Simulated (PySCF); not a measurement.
# How the numerical set-up moves the result for GeH, part 3 of 4

PySCF 2.14.0; each run moves one setting of the base script, with the edits that it forces. Earlier steps stand in the parts before.

**5. Ano-rcc-vdzp (X2C on)**

Edit 3 changes basis set: cc-pvdz → ano-rcc-vdzp; spin-free X2C: off → on.

Input file input.py:

```python
from pyscf import gto, scf, mcscf

mol = gto.M(
    atom='Ge 0 0 0; H 0 0 1.702',
    basis='ano-rcc-vdzp',
    charge=0,
    spin=1,
    verbose=4,
)
mf = scf.ROHF(mol)
mf = mf.sfx2c1e()
mf = mf.density_fit(auxbasis='def2-universal-jkfit')
mf.kernel()
mc = mcscf.CASCI(mf, 6, 7)
mc.kernel()
mc.analyze()
mf.dip_moment()
print('orbital energies (hartree):', mf.mo_energy[..., max(0, mol.nelec[1]-3):mol.nelec[0]+3].round(4))
```

Started as:

```bash
$ python input.py
```

Log:

```text
[... 14 set-up lines left out, the same as in an earlier log ...]
number of shells = 5
number of NR pGTOs = 146
number of NR cGTOs = 32
basis = ano-rcc-vdzp
[... 2 set-up lines left out, the same as in an earlier log ...]
******** <class 'pyscf.df.df_jk.DFsfX2C1eROHF'> ********
method = DFsfX2C1eROHF
[... 13 set-up lines left out, the same as in an earlier log ...]
******** <class 'pyscf.x2c.sfx2c1e.SpinFreeX2CHelper'> ********
approx = 1e
xuncontract = 1
[... 3 set-up lines left out, the same as in an earlier log ...]
init E= -2097.32101594116

WARN: HOMO -0.0542145049269504 >= LUMO -0.0542145048883685

cycle= 1 E= -2097.61779206514  delta_E= -0.297  |g|= 0.149  |ddm|= 1.29
  HOMO = -0.126340723540927  LUMO = -0.00530067683589097  gap/eV = 3.29367
cycle= 2 E= -2097.62534504534  delta_E= -0.00755  |g|= 0.105  |ddm|= 0.182
  HOMO = -0.113079169804282  LUMO = 0.00649131186446317  gap/eV = 3.25368
cycle= 3 E= -2097.6262919743  delta_E= -0.000947  |g|= 0.0114  |ddm|= 0.0217
  HOMO = -0.105987657416557  LUMO = 0.0129175971215627  gap/eV = 3.23558
cycle= 4 E= -2097.62635899481  delta_E= -6.7e-05  |g|= 0.00261  |ddm|= 0.0146
  HOMO = -0.106599118605878  LUMO = 0.0123467859817827  gap/eV = 3.23668
cycle= 5 E= -2097.62636296471  delta_E= -3.97e-06  |g|= 0.000346  |ddm|= 0.00529
  HOMO = -0.106645299558077  LUMO = 0.0123015276295444  gap/eV = 3.23671
cycle= 6 E= -2097.62636306779  delta_E= -1.03e-07  |g|= 6.25e-05  |ddm|= 0.000848
  HOMO = -0.106639381276249  LUMO = 0.0123086807199329  gap/eV = 3.23674
cycle= 7 E= -2097.62636307224  delta_E= -4.45e-09  |g|= 1.02e-05  |ddm|= 0.000198
  HOMO = -0.106637154692931  LUMO = 0.0123107633115422  gap/eV = 3.23674
cycle= 8 E= -2097.62636307235  delta_E= -1.02e-10  |g|= 9.16e-07  |ddm|= 2.7e-05
  HOMO = -0.106637175313393  LUMO = 0.0123107771154602  gap/eV = 3.23674
Extra cycle  E= -2097.62636307234  delta_E= 4.55e-13  |g|= 2.71e-07  |ddm|= 1.11e-06
converged SCF energy = -2097.62636307234

******** <class 'pyscf.mcscf.df.DFCASCI'> ********
CAS (4e+3e, 6o), ncore = 13, nvir = 13
natorb = False
canonicalization = True
sorting_mo_energy = False
******** <class 'pyscf.fci.direct_spin1.FCISolver'> ********
max. cycles = 200
conv_tol = 1e-08
davidson only = False
linear dependence = 1e-12
level shift = 0.001
max iter space = 12
nroots = 1
pspace_size = 400
spin = None
DFCASCI/DFCASSCF: density fitting for JK matrix and 2e integral transformation
Density matrix diagonal elements [1.9999685  1.985552   1.98087956 1.00002585 0.02314537 0.01042872]
CASCI converged
CASCI E = -2097.63732305619  E(CI) = -14.4488000242200  S^2 = 0.7500000
Natural occ [1.99996861 1.9926961  1.97375942 1.00002574 0.02314537 0.01040476]
Natural orbital (expansion on meta-Lowdin AOs) in CAS space
               #1        #2        #3        #4        #5
0 Ge 1s         -0.00000  -0.00006   0.00009  -0.00000   0.00000
0 Ge 2s          0.00000   0.00037  -0.00054   0.00000  -0.00000
0 Ge 3s          0.00000   0.01416  -0.02172  -0.00000  -0.00000
0 Ge 4s          0.00000   0.42148  -0.87068   0.00000   0.00000
0 Ge 5s         -0.00000  -0.02631  -0.01554  -0.00000  -0.00000
0 Ge 2px         0.00003   0.00000  -0.00000   0.00003  -0.00005
0 Ge 2py        -0.00005   0.00000  -0.00000  -0.00005  -0.00003
0 Ge 2pz        -0.00000  -0.00003  -0.00004  -0.00000   0.00000
0 Ge 3px         0.00168   0.00000   0.00000   0.00123  -0.00269
0 Ge 3py        -0.00281   0.00000   0.00000  -0.00206  -0.00161
0 Ge 3pz        -0.00000  -0.00206  -0.00060  -0.00000   0.00000
0 Ge 4px        -0.00064   0.00000   0.00000  -0.51278   0.84976
0 Ge 4py         0.00108   0.00000   0.00000   0.85733   0.50825
0 Ge 4pz         0.00000   0.54483   0.46295   0.00000   0.00000
0 Ge 5px         0.00100  -0.00000  -0.00000  -0.02131   0.11802
0 Ge 5py        -0.00167  -0.00000  -0.00000   0.03564   0.07059
0 Ge 5pz        -0.00000  -0.02353   0.00918  -0.00000   0.00000
0 Ge 3dxy        0.00000  -0.00080   0.00135   0.00000  -0.00000
0 Ge 3dyz        0.85820  -0.00000   0.00000  -0.00104  -0.00075
0 Ge 3dz^2       0.00000  -0.01175  -0.00256   0.00000  -0.00000
0 Ge 3dxz       -0.51330   0.00000  -0.00000   0.00062  -0.00126
0 Ge 3dx2-y2     0.00000  -0.00043   0.00073   0.00000  -0.00000
0 Ge 4dxy       -0.00000  -0.00041   0.00029   0.00000  -0.00000
0 Ge 4dyz       -0.00017   0.00000   0.00000   0.00429   0.00218
0 Ge 4dz^2       0.00000   0.02959   0.01444  -0.00000   0.00000
0 Ge 4dxz        0.00010   0.00000   0.00000  -0.00257   0.00365
0 Ge 4dx2-y2    -0.00000  -0.00022   0.00016  -0.00000   0.00000
1 H 1s           0.00000   0.72227   0.15770  -0.00000  -0.00000
1 H 2s          -0.00000   0.01591   0.04106  -0.00000  -0.00000
1 H 2px         -0.00085   0.00000   0.00000  -0.00867   0.02197
1 H 2py          0.00142   0.00000   0.00000   0.01450   0.01314
1 H 2pz         -0.00000  -0.03352   0.00450  -0.00000  -0.00000
               #6
0 Ge 1s         -0.00001
0 Ge 2s          0.00005
0 Ge 3s          0.00054
0 Ge 4s         -0.15691
0 Ge 5s          0.22273
0 Ge 2px        -0.00000
0 Ge 2py         0.00000
0 Ge 2pz         0.00002
0 Ge 3px        -0.00000
0 Ge 3py        -0.00000
0 Ge 3pz         0.00103
0 Ge 4px         0.00000
0 Ge 4py         0.00000
0 Ge 4pz        -0.50810
0 Ge 5px         0.00000
0 Ge 5py         0.00000
0 Ge 5pz        -0.02405
0 Ge 3dxy        0.00088
0 Ge 3dyz        0.00000
0 Ge 3dz^2      -0.00322
0 Ge 3dxz       -0.00000
0 Ge 3dx2-y2     0.00047
0 Ge 4dxy       -0.00084
0 Ge 4dyz        0.00000
0 Ge 4dz^2       0.03014
0 Ge 4dxz       -0.00000
0 Ge 4dx2-y2    -0.00045
1 H 1s           0.47184
1 H 2s           0.65569
1 H 2px          0.00000
1 H 2py          0.00000
1 H 2pz          0.11638
<mo_coeff-mcscf|mo_coeff-hf>  1      1        1.00000000
<mo_coeff-mcscf|mo_coeff-hf>  2      2        1.00000000
<mo_coeff-mcscf|mo_coeff-hf>  3      3        1.00000000
<mo_coeff-mcscf|mo_coeff-hf>  4      4        1.00000000
<mo_coeff-mcscf|mo_coeff-hf>  5      5        1.00000000
<mo_coeff-mcscf|mo_coeff-hf>  6      6        0.99999989
<mo_coeff-mcscf|mo_coeff-hf>  7      7        0.99999997
<mo_coeff-mcscf|mo_coeff-hf>  8      8        1.00000000
<mo_coeff-mcscf|mo_coeff-hf>  9      9        0.99999986
<mo_coeff-mcscf|mo_coeff-hf>  10     10       0.99999339
<mo_coeff-mcscf|mo_coeff-hf>  11     11       1.00000000
<mo_coeff-mcscf|mo_coeff-hf>  12     12       0.99999997
<mo_coeff-mcscf|mo_coeff-hf>  13     13       0.99999337
<mo_coeff-mcscf|mo_coeff-hf>  14     14       1.00000000
<mo_coeff-mcscf|mo_coeff-hf>  15     15       1.00000000
<mo_coeff-mcscf|mo_coeff-hf>  16     16       1.00000000
<mo_coeff-mcscf|mo_coeff-hf>  17     17       1.00000000
<mo_coeff-mcscf|mo_coeff-hf>  18     18       1.00000000
<mo_coeff-mcscf|mo_coeff-hf>  19     19       1.00000000
<mo_coeff-mcscf|mo_coeff-hf>  20     20       0.99999898
<mo_coeff-mcscf|mo_coeff-hf>  21     21       0.99999830
<mo_coeff-mcscf|mo_coeff-hf>  22     22       0.99999996
<mo_coeff-mcscf|mo_coeff-hf>  23     23       0.99999993
<mo_coeff-mcscf|mo_coeff-hf>  24     24       0.99999861
<mo_coeff-mcscf|mo_coeff-hf>  25     25       0.99999996
<mo_coeff-mcscf|mo_coeff-hf>  26     26       0.99999998
<mo_coeff-mcscf|mo_coeff-hf>  27     27       0.99999986
<mo_coeff-mcscf|mo_coeff-hf>  28     28       1.00000000
<mo_coeff-mcscf|mo_coeff-hf>  29     29       0.99999999
<mo_coeff-mcscf|mo_coeff-hf>  30     30       0.99999995
<mo_coeff-mcscf|mo_coeff-hf>  31     31       0.99999996
<mo_coeff-mcscf|mo_coeff-hf>  32     32       0.99999992
** Largest CI components **
  [alpha occ-orbitals] [beta occ-orbitals]            CI coefficient
  [0 1 2 3]            [0 1 2]                         0.991352343152
 ** Mulliken pop on meta-lowdin orthogonal AOs  **
 ** Mulliken pop  **
pop of  0 Ge 1s           2.00000
pop of  0 Ge 2s           2.00000
pop of  0 Ge 3s           1.99996
pop of  0 Ge 4s           1.85183
pop of  0 Ge 5s           0.00240
pop of  0 Ge 2px          2.00000
pop of  0 Ge 2py          2.00000
pop of  0 Ge 2pz          2.00000
pop of  0 Ge 3px          1.99998
pop of  0 Ge 3py          1.99999
pop of  0 Ge 3pz          2.00000
pop of  0 Ge 4px          0.27969
pop of  0 Ge 4py          0.74103
pop of  0 Ge 4pz          1.01725
pop of  0 Ge 5px          0.00079
pop of  0 Ge 5py          0.00139
pop of  0 Ge 5pz          0.00128
pop of  0 Ge 3dxy         1.99999
pop of  0 Ge 3dyz         1.99996
pop of  0 Ge 3dz^2        1.99987
pop of  0 Ge 3dxz         1.99997
pop of  0 Ge 3dx2-y2      2.00000
pop of  0 Ge 4dxy         0.00000
pop of  0 Ge 4dyz         0.00002
pop of  0 Ge 4dz^2        0.00217
pop of  0 Ge 4dxz         0.00001
pop of  0 Ge 4dx2-y2      0.00000
pop of  1 H 1s            1.09136
pop of  1 H 2s            0.00832
pop of  1 H 2px           0.00009
pop of  1 H 2py           0.00022
pop of  1 H 2pz           0.00244
 ** Mulliken atomic charges  **
charge of    0Ge =      0.10243
charge of    1H =     -0.10243
Mulliken spin population analysis on meta-Lowdin AOs:
 ** Mulliken pop on meta-lowdin orthogonal AOs  **
 ** Mulliken pop  **
pop of  0 Ge 1s          -0.00000
pop of  0 Ge 2s          -0.00000
pop of  0 Ge 3s          -0.00000
pop of  0 Ge 4s           0.00510
pop of  0 Ge 5s           0.00030
pop of  0 Ge 2px          0.00000
pop of  0 Ge 2py          0.00000
pop of  0 Ge 2pz          0.00000
pop of  0 Ge 3px          0.00000
pop of  0 Ge 3py          0.00000
pop of  0 Ge 3pz          0.00000
pop of  0 Ge 4px          0.26260
pop of  0 Ge 4py          0.73406
pop of  0 Ge 4pz          0.01196
pop of  0 Ge 5px          0.00045
pop of  0 Ge 5py          0.00127
pop of  0 Ge 5pz         -0.00003
pop of  0 Ge 3dxy         0.00000
pop of  0 Ge 3dyz         0.00001
pop of  0 Ge 3dz^2       -0.00000
pop of  0 Ge 3dxz         0.00000
pop of  0 Ge 3dx2-y2      0.00000
pop of  0 Ge 4dxy        -0.00000
pop of  0 Ge 4dyz         0.00002
pop of  0 Ge 4dz^2       -0.00004
pop of  0 Ge 4dxz         0.00001
pop of  0 Ge 4dx2-y2     -0.00000
pop of  1 H 1s           -0.01621
pop of  1 H 2s            0.00001
pop of  1 H 2px           0.00008
pop of  1 H 2py           0.00021
pop of  1 H 2pz           0.00021
 ** Mulliken atomic charges  **
charge of    0Ge =     30.98430
charge of    1H =      1.01570
spop of 0 Ge 1s        -0.00000
spop of 0 Ge 2s        -0.00000
spop of 0 Ge 3s        -0.00000
spop of 0 Ge 4s         0.00510
spop of 0 Ge 5s         0.00030
spop of 0 Ge 2px        0.00000
spop of 0 Ge 2py        0.00000
spop of 0 Ge 2pz        0.00000
spop of 0 Ge 3px        0.00000
spop of 0 Ge 3py        0.00000
spop of 0 Ge 3pz        0.00000
spop of 0 Ge 4px        0.26260
spop of 0 Ge 4py        0.73406
spop of 0 Ge 4pz        0.01196
spop of 0 Ge 5px        0.00045
spop of 0 Ge 5py        0.00127
spop of 0 Ge 5pz       -0.00003
spop of 0 Ge 3dxy       0.00000
spop of 0 Ge 3dyz       0.00001
spop of 0 Ge 3dz^2     -0.00000
spop of 0 Ge 3dxz       0.00000
spop of 0 Ge 3dx2-y2    0.00000
spop of 0 Ge 4dxy      -0.00000
spop of 0 Ge 4dyz       0.00002
spop of 0 Ge 4dz^2     -0.00004
spop of 0 Ge 4dxz       0.00001
spop of 0 Ge 4dx2-y2   -0.00000
spop of 1 H 1s         -0.01621
spop of 1 H 2s          0.00001
spop of 1 H 2px         0.00008
spop of 1 H 2py         0.00021
spop of 1 H 2pz         0.00021
Mulliken atomic spins:
spin of  0Ge =      1.01570
spin of  1H =     -0.01570
Dipole moment(X, Y, Z, Debye):  0.00000,  0.00000, -0.28476
orbital energies (hartree): [-1.5956 -0.6254 -0.3643 -0.1066  0.0123  0.1308  0.3824]
```

It took 0.98 s on 1 thread, shared host.

Outcome: E(SCF) = -2097.626363 Eh, 8 cycles, E(CAS) − E(SCF) = -0.01096 Eh, μ = 0.28 D (of the SCF density).

Natural occupations of the active orbitals: 2.00, 1.99, 1.97, 1.00, 0.02, 0.01. All lie within 0.1 of a whole number.

(Continued in part 4 of 4.)
